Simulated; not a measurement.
# Ge3Te2O: one candidate of a structure search, part 2 of 3

Aim: relax a trial structure of Ge3Te2O and see where it ends.

DFT PBE, scalar-relativistic, plane waves, PAW. The steps go on from the part before.

### 3 Rough relaxation on the coarse mesh

Input file input.yaml:

```yaml
crystal:
  lattice:
    - [4.03851634, 0.0, 0.0]
    - [-2.01925817, 3.49745774, 0.0]
    - [0.0, 0.0, 10.02114468]
  atoms:
    - { symbol: Ge, position: [0.33333333, 0.66666667, 0.34809199] }
    - { symbol: Ge, position: [0.66666667, 0.33333333, 0.65190801] }
    - { symbol: Ge, position: [0.0, 0.0, 0.0] }
    - { symbol: Te, position: [0.33333333, 0.66666667, 0.82713503] }
    - { symbol: Te, position: [0.66666667, 0.33333333, 0.17286497] }
    - { symbol: O, position: [0.0, 0.0, 0.5] }
basis:
  ecutwfc: 420
kpoints:
  mp_grid: { grid: [6, 6, 2] }
hamiltonian:
  xc: pbe
scf:
  occupations: { method: gaussian, width: 0.1 }
  lower_state_search: "off"
output:
  forces: true
  stress: true
  eigenvalues: true
relax:
  adjacent_minimum: "off"
  f_tol: 0.04
  max_steps: 70
  cell: { stress_tol: 0.4 }
```

On the command line:

```sh
$ dft run input.yaml --threads 1 --pin off --max-ram 2560MiB --backend cpu --events-out ev --progress --plain --runs-dir out
```

Log:

```text
Warning: RAYON_NUM_THREADS=1 ignored (pool sized by the plan → 1); use --threads N
Engine: dft, aarch64-unknown-linux-gnu
Pseudopotentials: kind: paw
Pseudopotential: Ge, paw, valence charge 14, recommended cutoff 420 eV (normal), Ge.paw
Pseudopotential: Te, paw, valence charge 16, recommended cutoff 420 eV (normal), Te.paw
Pseudopotential: O, paw, valence charge 6, recommended cutoff 420 eV (normal), O.paw
Functional definition: PBE
  parameter kappa = 0.804
  parameter beta = 0.06672455060314922
  exchange = pbe_x(kappa = kappa, mu = beta*pi^2/3)
  correlation = pbe_c(beta = beta)
Crystal: 6 atoms, lattice volume = 141.544 Å³
Basis set: ecut = 420 eV, 2793 PW (Γ), exchange–correlation on 54×54×144 points (8 copies of the dense FFT grid, shifted against one another)
Bands: 48, of which v1, the nominal top of the filled ones, is band 40 counted from 1 (39 counted from 0)
Symmetry: 12 space group operations
Space group: P-3m1 (ITA 164), of the structure as read, at distance tolerance 5.2e-5 Å
k-points: 14 of 72
Non-local potential: Ge, projectors of the file, l = 0: 2, l = 1: 2, l = 2: 3, l = 3: 1
Non-local potential: Te, projectors of the file, l = 0: 2, l = 1: 2, l = 2: 2, l = 3: 2
Non-local potential: O, projectors of the file, l = 0: 2, l = 1: 2, l = 2: 1
PAW form: soft (Blöchl's): semilocal exchange-correlation on the pseudo side does not see the compensation charge
PAW one-centre angular grid: Ge, 590 points (default); XC on 64 Gauss nodes
PAW one-centre angular grid: Te, 590 points (default); XC on 64 Gauss nodes
PAW one-centre angular grid: O, 110 points (default); XC on 64 Gauss nodes
Initial density: superposition of atomic densities (neutral atoms: chi_scale 0, normalization atom), corrected by the library's trained network
Initial wavefunctions: pseudopotential atomic-orbital guess
Functional: x = pbe(κ = 0.804, μ = 0.2195149727645171), c = pbe(β = 0.06672455060314922)
SCF iter   1: F=—  HF=-27409.746916 eV  |F-HF|=—  |Δ(HF+E_count)|=         —  Δρ=1.32e-3  dr2=2.71e-3  ethr=1.77e-3  ⟨swp⟩=7.3  Hψ=2616  notcnv=0  defer=1
preconditioner: auto → LDOS  [insulator: Δε(μ)=0.368 eV  Ē_g=8.505 eV  σ=0.100 eV  W_gap=0.64  n_scr=36 (ndim 8)  ℏωp=17.1 eV  f_vac=0.010  D(μ)=0.50/eV (n_scr^D=2)  ε∞_Penn≈5.0  β→1.0]
SCF iter   2: F=—  HF=-27409.746263 eV  |F-HF|=—  |Δ(HF+E_count)|=   6.53e-4  Δρ=2.13e-3  dr2=1.03e-2  ethr=3.38e-6  ⟨swp⟩=2.6  Hψ=1373  notcnv=0  defer=1
preconditioner: auto → Resta (q_TF=auto, 2.481 Å⁻¹)  ε∞=5.1  [insulator: Δε(μ)=0.336 eV  Ē_g=8.489 eV  σ=0.100 eV  W_gap=0.62  n_scr=36 (ndim 8)  ℏωp=17.1 eV  f_vac=0.010  D(μ)=0.49/eV (n_scr^D=2)  ε∞_Penn≈5.1  β→0.5]
SCF iter   3: F=—  HF=-27409.744612 eV  |F-HF|=—  |Δ(HF+E_count)|=   1.65e-3  Δρ=8.29e-4  dr2=1.29e-3  ethr=3.38e-6  ⟨swp⟩=2.0  Hψ=855  notcnv=0  defer=1
SCF iter   4: F=—  HF=-27409.744584 eV  |F-HF|=—  |Δ(HF+E_count)|=   2.82e-5  Δρ=2.87e-4  dr2=1.13e-4  ethr=1.61e-6  ⟨swp⟩=1.9  Hψ=679  notcnv=0  defer=1
SCF iter   5: F=—  HF=-27409.744634 eV  |F-HF|=—  |Δ(HF+E_count)|=   4.95e-5  Δρ=5.86e-5  dr2=5.69e-6  ethr=1.41e-7  ⟨swp⟩=2.5  Hψ=1230  notcnv=0  defer=1
SCF iter   6: F=—  HF=-27409.744577 eV  |F-HF|=—  |Δ(HF+E_count)|=   5.67e-5  Δρ=2.38e-5  dr2=8.35e-7  ethr=7.11e-9  ⟨swp⟩=2.0  Hψ=1060  notcnv=0  defer=1
SCF iter   7: F=—  HF=-27409.744577 eV  |F-HF|=—  |Δ(HF+E_count)|=   6.03e-8  Δρ=8.24e-6  dr2=1.13e-7  ethr=1.04e-9  ⟨swp⟩=2.0  Hψ=1064  notcnv=0  defer=1
SCF iter   8: F=-27409.744577 eV  HF=-27409.744577 eV  |F-HF|=1.64e-8  |Δ(HF+E_count)|=   2.98e-8  Δρ=3.18e-6  dr2=1.05e-8  ethr=1.25e-10  ⟨swp⟩=8.6  Hψ=2479  notcnv=0
SCF 1 converged in 8 iterations: F = -27409.744577 eV  dr2 = 1.05e-8
relax step   1: F+E_penalty+E_count = -27409.74457692 eV  Δ(F+E_penalty+E_count) = +0.000e0 eV  max|allowed force component| = 1.583e0 eV/Å  Δτ_max = 0.0000 Å  P = -1.953 GPa  Ω = 141.544 Å³  (8 SCF iters, dr2 threshold 1.00e-7 eV, accepted)
Crystal: 6 atoms, lattice volume = 137.797 Å³
Basis set: ecut = 420 eV, 2685 PW (Γ), exchange–correlation on 54×54×144 points (8 copies of the dense FFT grid, shifted against one another)
Initial density: handed on by an earlier stage of this run
Initial wavefunctions: those handed on with the density
iter 1 solved again at ethr=2.57e-4 eV; its pass at ethr=3.10e-3 eV (dr2=2.06e-1 eV) is discarded
SCF iter   1: F=—  HF=-27410.298114 eV  |F-HF|=—  |Δ(HF+E_count)|=         —  Δρ=6.88e-3  dr2=2.05e-1  ethr=2.57e-4  ⟨swp⟩=1.0  Hψ=3124  notcnv=0
preconditioner: auto → Resta (q_TF=auto, 2.492 Å⁻¹)  ε∞=5.1  [insulator: Δε(μ)=0.352 eV  Ē_g=8.604 eV  σ=0.100 eV  W_gap=0.80  n_scr=36 (ndim 8)  ℏωp=17.3 eV  f_vac=0.002  D(μ)=0.55/eV (n_scr^D=2)  ε∞_Penn≈5.1]
SCF iter   2: F=—  HF=-27410.281525 eV  |F-HF|=—  |Δ(HF+E_count)|=   1.66e-2  Δρ=3.53e-3  dr2=4.41e-2  ethr=2.56e-4  ⟨swp⟩=1.0  Hψ=672  notcnv=0
SCF iter   3: F=—  HF=-27410.276335 eV  |F-HF|=—  |Δ(HF+E_count)|=   5.19e-3  Δρ=6.93e-4  dr2=1.18e-3  ethr=5.52e-5  ⟨swp⟩=1.4  Hψ=687  notcnv=0
SCF iter   4: F=—  HF=-27410.276421 eV  |F-HF|=—  |Δ(HF+E_count)|=   8.54e-5  Δρ=2.08e-4  dr2=5.74e-5  ethr=1.48e-6  ⟨swp⟩=2.3  Hψ=1025  notcnv=0
SCF iter   5: F=—  HF=-27410.276336 eV  |F-HF|=—  |Δ(HF+E_count)|=   8.48e-5  Δρ=8.40e-5  dr2=8.92e-6  ethr=7.18e-8  ⟨swp⟩=2.0  Hψ=1085  notcnv=0
SCF iter   6: F=—  HF=-27410.276335 eV  |F-HF|=—  |Δ(HF+E_count)|=   7.18e-7  Δρ=2.33e-5  dr2=7.63e-7  ethr=1.11e-8  ⟨swp⟩=2.0  Hψ=1084  notcnv=0
SCF iter   7: F=-27410.276336 eV  HF=-27410.276336 eV  |F-HF|=4.69e-8  |Δ(HF+E_count)|=   5.81e-7  Δρ=7.03e-6  dr2=9.65e-8  ethr=7.50e-10  ⟨swp⟩=6.8  Hψ=2664  notcnv=0
SCF 2 converged in 7 iterations: F = -27410.276336 eV  dr2 = 9.65e-8
relax step   2: F+E_penalty+E_count = -27410.27633591 eV  Δ(F+E_penalty+E_count) = -5.318e-1 eV  max|allowed force component| = 6.531e-1 eV/Å  Δτ_max = 0.1976 Å  P = -2.098 GPa  Ω = 137.797 Å³  energy of the carried Pulay correction = +2.616e-3 eV  (7 SCF iters, dr2 threshold 6.00e-7 eV, accepted)
Crystal: 6 atoms, lattice volume = 130.463 Å³
Basis set: ecut = 420 eV, 2577 PW (Γ), exchange–correlation on 54×54×144 points (8 copies of the dense FFT grid, shifted against one another)
iter 1 solved again at ethr=9.28e-5 eV; its pass at ethr=3.10e-3 eV (dr2=7.42e-2 eV) is discarded
SCF iter   1: F=—  HF=-27410.530926 eV  |F-HF|=—  |Δ(HF+E_count)|=         —  Δρ=6.48e-3  dr2=7.42e-2  ethr=9.28e-5  ⟨swp⟩=1.7  Hψ=3118  notcnv=0
preconditioner: auto → Resta (q_TF=auto, 2.515 Å⁻¹)  ε∞=2.9  [insulator: Δε(μ)=0.129 eV  Ē_g=18.428 eV  σ=0.100 eV  W_gap=0.62  n_scr=36 (ndim 8)  ℏωp=25.2 eV  f_vac=0.000  D(μ)=1.45/eV (n_scr^D=4)  ε∞_Penn≈2.9]
SCF iter   2: F=—  HF=-27410.523546 eV  |F-HF|=—  |Δ(HF+E_count)|=   7.38e-3  Δρ=3.32e-3  dr2=1.95e-2  ethr=9.27e-5  ⟨swp⟩=1.1  Hψ=673  notcnv=0
SCF iter   3: F=—  HF=-27410.521516 eV  |F-HF|=—  |Δ(HF+E_count)|=   2.03e-3  Δρ=5.35e-4  dr2=7.81e-4  ethr=2.43e-5  ⟨swp⟩=1.8  Hψ=720  notcnv=0
SCF iter   4: F=—  HF=-27410.521440 eV  |F-HF|=—  |Δ(HF+E_count)|=   7.65e-5  Δρ=1.94e-4  dr2=6.90e-5  ethr=9.77e-7  ⟨swp⟩=2.0  Hψ=1092  notcnv=0
SCF iter   5: F=—  HF=-27410.521376 eV  |F-HF|=—  |Δ(HF+E_count)|=   6.41e-5  Δρ=6.12e-5  dr2=4.29e-6  ethr=8.62e-8  ⟨swp⟩=2.0  Hψ=1088  notcnv=0
SCF iter   6: F=-27410.521377 eV  HF=-27410.521378 eV  |F-HF|=2.18e-7  |Δ(HF+E_count)|=   2.07e-6  Δρ=1.68e-5  dr2=5.02e-7  ethr=7.50e-10  ⟨swp⟩=7.1  Hψ=3192  notcnv=0
SCF 3 converged in 6 iterations: F = -27410.521377 eV  dr2 = 5.02e-7
relax step   3: F+E_penalty+E_count = -27410.52137749 eV  Δ(F+E_penalty+E_count) = -2.450e-1 eV  max|allowed force component| = 1.832e-1 eV/Å  Δτ_max = 0.1950 Å  P = +0.140 GPa  Ω = 130.463 Å³  energy of the carried Pulay correction = +7.944e-3 eV  (6 SCF iters, dr2 threshold 6.00e-7 eV, accepted)
Crystal: 6 atoms, lattice volume = 130.661 Å³
Basis set: ecut = 420 eV, 2587 PW (Γ), exchange–correlation on 54×54×144 points (8 copies of the dense FFT grid, shifted against one another)
iter 1 solved again at ethr=1.19e-4 eV; its pass at ethr=3.10e-3 eV (dr2=9.50e-2 eV) is discarded
SCF iter   1: F=—  HF=-27410.543383 eV  |F-HF|=—  |Δ(HF+E_count)|=         —  Δρ=2.90e-3  dr2=9.52e-2  ethr=1.19e-4  ⟨swp⟩=1.1  Hψ=3146  notcnv=0
preconditioner: auto → Resta (q_TF=auto, 2.514 Å⁻¹)  ε∞=2.9  [insulator: Δε(μ)=0.126 eV  Ē_g=18.413 eV  σ=0.100 eV  W_gap=0.58  n_scr=36 (ndim 8)  ℏωp=25.2 eV  f_vac=0.001  D(μ)=1.00/eV (n_scr^D=2)  ε∞_Penn≈2.9]
SCF iter   2: F=—  HF=-27410.534564 eV  |F-HF|=—  |Δ(HF+E_count)|=   8.82e-3  Δρ=9.74e-4  dr2=3.02e-3  ethr=1.19e-4  ⟨swp⟩=1.4  Hψ=685  notcnv=0
SCF iter   3: F=—  HF=-27410.534295 eV  |F-HF|=—  |Δ(HF+E_count)|=   2.70e-4  Δρ=3.94e-4  dr2=3.95e-4  ethr=3.77e-6  ⟨swp⟩=1.5  Hψ=686  notcnv=0
SCF iter   4: F=—  HF=-27410.534177 eV  |F-HF|=—  |Δ(HF+E_count)|=   1.18e-4  Δρ=8.80e-5  dr2=9.45e-6  ethr=4.93e-7  ⟨swp⟩=2.0  Hψ=797  notcnv=0
SCF iter   5: F=—  HF=-27410.534179 eV  |F-HF|=—  |Δ(HF+E_count)|=   2.45e-6  Δρ=3.55e-5  dr2=1.15e-6  ethr=1.18e-8  ⟨swp⟩=2.0  Hψ=1093  notcnv=0
SCF iter   6: F=-27410.534179 eV  HF=-27410.534179 eV  |F-HF|=1.17e-7  |Δ(HF+E_count)|=   3.44e-7  Δρ=1.32e-5  dr2=1.69e-7  ethr=7.50e-10  ⟨swp⟩=6.6  Hψ=2896  notcnv=0
SCF 4 converged in 6 iterations: F = -27410.534179 eV  dr2 = 1.69e-7
relax step   4: F+E_penalty+E_count = -27410.53417898 eV  Δ(F+E_penalty+E_count) = -1.280e-2 eV  max|allowed force component| = 1.219e-2 eV/Å  Δτ_max = 0.0323 Å  P = -0.104 GPa  Ω = 130.661 Å³  energy of the carried Pulay correction = +7.797e-3 eV  (6 SCF iters, dr2 threshold 6.00e-7 eV, accepted)
Basis set: ecut = 420 eV, 2587 PW (Γ), exchange–correlation on 54×54×128 points (8 copies of the dense FFT grid, shifted against one another)
Initial wavefunctions: pseudopotential atomic-orbital guess (no wavefunctions were taken with the density)
iter 1 solved again at ethr=2.21e-7 eV; its pass at ethr=3.10e-3 eV (dr2=1.76e-4 eV) is discarded
SCF iter   1: F=—  HF=-27410.528629 eV  |F-HF|=—  |Δ(HF+E_count)|=         —  Δρ=2.15e-4  dr2=1.05e-5  ethr=2.21e-7  ⟨swp⟩=3.2  Hψ=4311  notcnv=0
preconditioner: auto → Resta (q_TF=auto, 2.514 Å⁻¹)  ε∞=2.9  [insulator: Δε(μ)=0.128 eV  Ē_g=18.406 eV  σ=0.100 eV  W_gap=0.61  n_scr=36 (ndim 8)  ℏωp=25.2 eV  f_vac=0.001  D(μ)=1.09/eV (n_scr^D=2)  ε∞_Penn≈2.9]
SCF iter   2: F=—  HF=-27410.528602 eV  |F-HF|=—  |Δ(HF+E_count)|=   2.70e-5  Δρ=1.06e-4  dr2=2.32e-6  ethr=1.32e-8  ⟨swp⟩=2.0  Hψ=1084  notcnv=0
SCF iter   3: F=—  HF=-27410.528604 eV  |F-HF|=—  |Δ(HF+E_count)|=   2.51e-6  Δρ=2.26e-5  dr2=1.41e-7  ethr=2.90e-9  ⟨swp⟩=2.1  Hψ=907  notcnv=0
SCF iter   4: F=—  HF=-27410.528605 eV  |F-HF|=—  |Δ(HF+E_count)|=   2.55e-7  Δρ=5.81e-6  dr2=1.70e-8  ethr=1.76e-10  ⟨swp⟩=2.0  Hψ=1088  notcnv=0
iter 5 did not close the SCF: its close was put off for the readings that it lacked (scf_convergence_deferred on its scf_iter line)
SCF iter   5: F=-27410.528605 eV  HF=-27410.528605 eV  |F-HF|=2.36e-10  |Δ(HF+E_count)|=   9.72e-9  Δρ=7.74e-7  dr2=8.54e-10  ethr=2.12e-11  ⟨swp⟩=2.0  Hψ=1087  notcnv=0
SCF iter   6: F=-27410.528605 eV  HF=-27410.528605 eV  |F-HF|=1.02e-10  |Δ(HF+E_count)|=  5.60e-10  Δρ=2.78e-7  dr2=2.25e-10  ethr=1.07e-12  ⟨swp⟩=2.0  Hψ=2152  notcnv=0
SCF 5 converged in 6 iterations: F = -27410.528605 eV  dr2 = 2.25e-10
relax step   5: F+E_penalty+E_count = -27410.52860474 eV  Δ(F+E_penalty+E_count) = +5.574e-3 eV  max|allowed force component| = 1.255e-2 eV/Å  Δτ_max = 0.0000 Å  P = -0.159 GPa  Ω = 130.661 Å³  stress off target by 2.81e-1 GPa  SCF on the basis re-selected at this cell (its energy is not comparable with the rows above)  (6 SCF iters)
basis re-selected at this cell: Δ(F+E_penalty+E_count) = +5.574e-3 eV, ΔP = -0.056 GPa vs the last step (what re-selecting the basis moved, of the pressure what is left beyond the Pulay correction that the steps carried, after the strain that the cell walked since its last selection, with what the two solves' SCF thresholds leave and, on support functions, any second-order correction that the steps lacked; it is no measure of the basis error at this ecutwfc). The dense FFT grid was sized anew with the basis: this SCF ran on 27×27×64 points, the steps before it on 27×27×72, so part of this shift can come from that change (see relax.cell in the input reference). This SCF's stress stands 2.81e-1 GPa from its target on what of the cell is left free (relax.cell.stress_tol is 4.00e-1 GPa) and its largest allowed force component is 1.25e-2 eV/Å (relax.f_tol is 4.00e-2 eV/Å): within both
SCF converged after 6 iterations
Free energy (F): -27410.528605 eV
Harris-Foulkes:  -27410.528605 eV  (|F-HF|=1.02e-10)
Internal energy: -27410.523176 eV  (E = F + TS)
E sigma→0 (E₀):  -27410.525890 eV
Entropy (-TS):   -0.005429 eV (-0.905 meV/atom)
Fermi energy:    9.813157 eV
--- Per-component energies (eV) ---
  E_band       = -883.809841
  E_kinetic    = 859.116479
  E_local      = -9294.221251  (includes V_loc(G=0)·N_el)
  E_nonlocal   = 667.746856
  E_hartree    = 4539.619939
  E_xc         = -547.516007
  E_vxc        = -493.498117  (∫ρ·V_xc dr)
  E_paw        = -15524.541136  (= ΣΔE_a)
  E_vpaw       = -1702.196601  (= ΣTr[D̂ρ^β])
  E_aug_tail   = 0.002849  (compensation charges beyond the density's cutoff)
  E_ewald      = -8110.730906
  E_smearing   = -0.005429  (= −TS)
  E_closure    = -0.000000  (closes the sum)
  Σ components = -27410.528605   (vs F -27410.528605, Δ=0.00e0)
--- Forces (eV/Å), atoms counted from 1 ---
  atom   1  Ge    -0.00000000    -0.00000000     0.01254617
  atom   2  Ge     0.00000000     0.00000000    -0.01254617
  atom   3  Ge    -0.00000000     0.00000000     0.00000000
  atom   4  Te     0.00000000    -0.00000000     0.00192646
  atom   5  Te    -0.00000000     0.00000000    -0.00192646
  atom   6  O      0.00000000     0.00000000     0.00000000
  max |Σ_I F_I| component: 1.88e-17 eV/Å
--- Stress (GPa, compression-positive) ---
       -0.280526       0.000000       0.000000
        0.000000      -0.280526       0.000000
        0.000000       0.000000       0.082937
  P = ⅓ Tr σ = -0.1594 GPa (-1.594 kbar)
--- Band table (eV; the first three rows and the last of 14) ---
  k-point 0: bands = ["-27.1203", "-27.1198", "-27.1130", "-27.1130", "-27.1125", "-27.1125", "-27.0880", "-27.0880", "-27.0879", "-27.0879", "-15.2748", "-15.2748", "-15.2623", "-15.2602", "-15.2602", "-15.2461", "-15.2437", "-15.2437", "-15.2341", "-15.2341", "-15.1679", "-15.1679", "-15.1618", "-15.1611", "-15.1611", "-7.7684", "-3.3387", "-2.5629", "0.5644", "2.7411", "3.7794", "6.5941", "6.5941", "7.9053", "8.7165", "8.7165", "8.7890", "8.7890", "8.9599", "9.2376", "11.3427", "11.3427", "11.4504", "11.4504", "11.5964", "12.1240", "14.2980", "14.2980"]
  k-point 1: bands = ["-27.1203", "-27.1198", "-27.1130", "-27.1130", "-27.1125", "-27.1125", "-27.0880", "-27.0880", "-27.0879", "-27.0879", "-15.2748", "-15.2748", "-15.2623", "-15.2602", "-15.2602", "-15.2461", "-15.2437", "-15.2437", "-15.2341", "-15.2341", "-15.1679", "-15.1679", "-15.1618", "-15.1611", "-15.1611", "-7.7680", "-3.3731", "-2.5233", "0.8336", "1.8954", "4.6462", "6.5944", "6.5944", "7.6252", "8.4045", "8.5943", "8.5943", "8.9908", "8.9908", "10.2114", "10.6080", "10.6080", "10.6585", "12.7285", "12.7285", "13.1283", "13.4354", "13.4354"]
  k-point 2: bands = ["-27.1197", "-27.1193", "-27.1134", "-27.1131", "-27.1130", "-27.1126", "-27.0879", "-27.0879", "-27.0869", "-27.0868", "-15.2746", "-15.2738", "-15.2628", "-15.2593", "-15.2580", "-15.2468", "-15.2443", "-15.2438", "-15.2360", "-15.2339", "-15.1689", "-15.1672", "-15.1617", "-15.1609", "-15.1606", "-7.6953", "-3.0708", "-2.3125", "0.6554", "2.7817", "3.3125", "6.1003", "6.2896", "7.1399", "7.5748", "7.8089", "8.0448", "8.2928", "8.8085", "9.5884", "10.7647", "10.9449", "11.9700", "12.6709", "12.8619", "13.5671", "13.7678", "13.9489"]
  k-point 13: bands = ["-27.1176", "-27.1176", "-27.1144", "-27.1139", "-27.1139", "-27.1134", "-27.0855", "-27.0854", "-27.0854", "-27.0853", "-15.2778", "-15.2606", "-15.2606", "-15.2599", "-15.2543", "-15.2543", "-15.2441", "-15.2428", "-15.2428", "-15.2352", "-15.1692", "-15.1692", "-15.1602", "-15.1602", "-15.1587", "-7.4247", "-1.2126", "-1.2126", "1.2586", "1.2634", "1.2634", "5.2279", "5.2418", "5.2418", "5.7691", "5.7691", "5.9675", "8.7813", "8.7813", "8.8301", "9.8561", "11.7774", "11.7774", "12.7027", "12.7027", "14.4281", "14.5541", "16.0484"]
--- Relaxed structure (4 steps of the walk, 4 accepted, 1 SCFs on fresh bases) ---
  F+E_penalty+E_count = -27410.52860474 eV   max|allowed force component| = 1.255e-2 eV/Å   (the final SCF, on the basis selected at the relaxed cell)
  cell:  # Å, volume = 130.6607 Å³
    - [3.9892384546777295, -1.1939563033215587e-32, -3.424557116098778e-17]
    - [-1.9946192273388648, 3.454781843504691, 1.712278558049389e-17]
    - [-8.49767079193323e-17, 1.9751162484407587e-32, 9.480564758158536]
  atoms:
    - { symbol: Ge, position: [0.3333333333333333, 0.6666666666666666, 0.3879491139079297] }
    - { symbol: Ge, position: [0.6666666666666666, 0.3333333333333333, 0.6120508860920704] }
    - { symbol: Ge, position: [-8.92466466590678e-34, -1.4760899467100845e-34, -1.1540421321587718e-19] }
    - { symbol: Te, position: [0.3333333333333333, 0.6666666666666666, 0.806013975883941] }
    - { symbol: Te, position: [0.6666666666666666, 0.3333333333333333, 0.19398602411605903] }
    - { symbol: O, position: [0.0, 3.824067219456426e-36, 0.5] }
```

Wall time 27 s (1 thread of Arm Neoverse V2, shared host); peak memory 0.43 GiB.

The steps of the relaxation:

| step | E - E(step 1) (eV/cell) | largest force component (eV/Å) | pressure (GPa) | volume (Å³) |
| --- | --- | --- | --- | --- |
| 1 | 0.0000 | 1.5834 | -1.95 | 141.54 |
| 2 | -0.5318 | 0.6531 | -2.10 | 137.80 |
| 3 | -0.7768 | 0.1832 | 0.14 | 130.46 |
| 4 | -0.7896 | 0.0122 | -0.10 | 130.66 |
| 5 | -0.7840 | 0.0125 | -0.16 | 130.66 |

Step 1 is the start. Step 5 repeats the geometry before it on a plane-wave basis chosen anew for that cell, so its energy need not be comparable with the rows above.

|  | before | after | change |
| --- | --- | --- | --- |
| a (Å) | 4.039 | 3.989 | -1.2 % |
| b (Å) | 4.039 | 3.989 | -1.2 % |
| c (Å) | 10.021 | 9.481 | -5.4 % |
| volume (Å³/atom) | 23.59 | 21.78 | -7.7 % |
| shortest distance (Å) | 2.785 | 2.536 | -8.9 % |
| space group (0.01 Å) | P-3m1 | P-3m1 | same |

Forces and stress were held to the start's 12 operations: a distortion of lower symmetry was not tested.

[end of part 2 of 3]
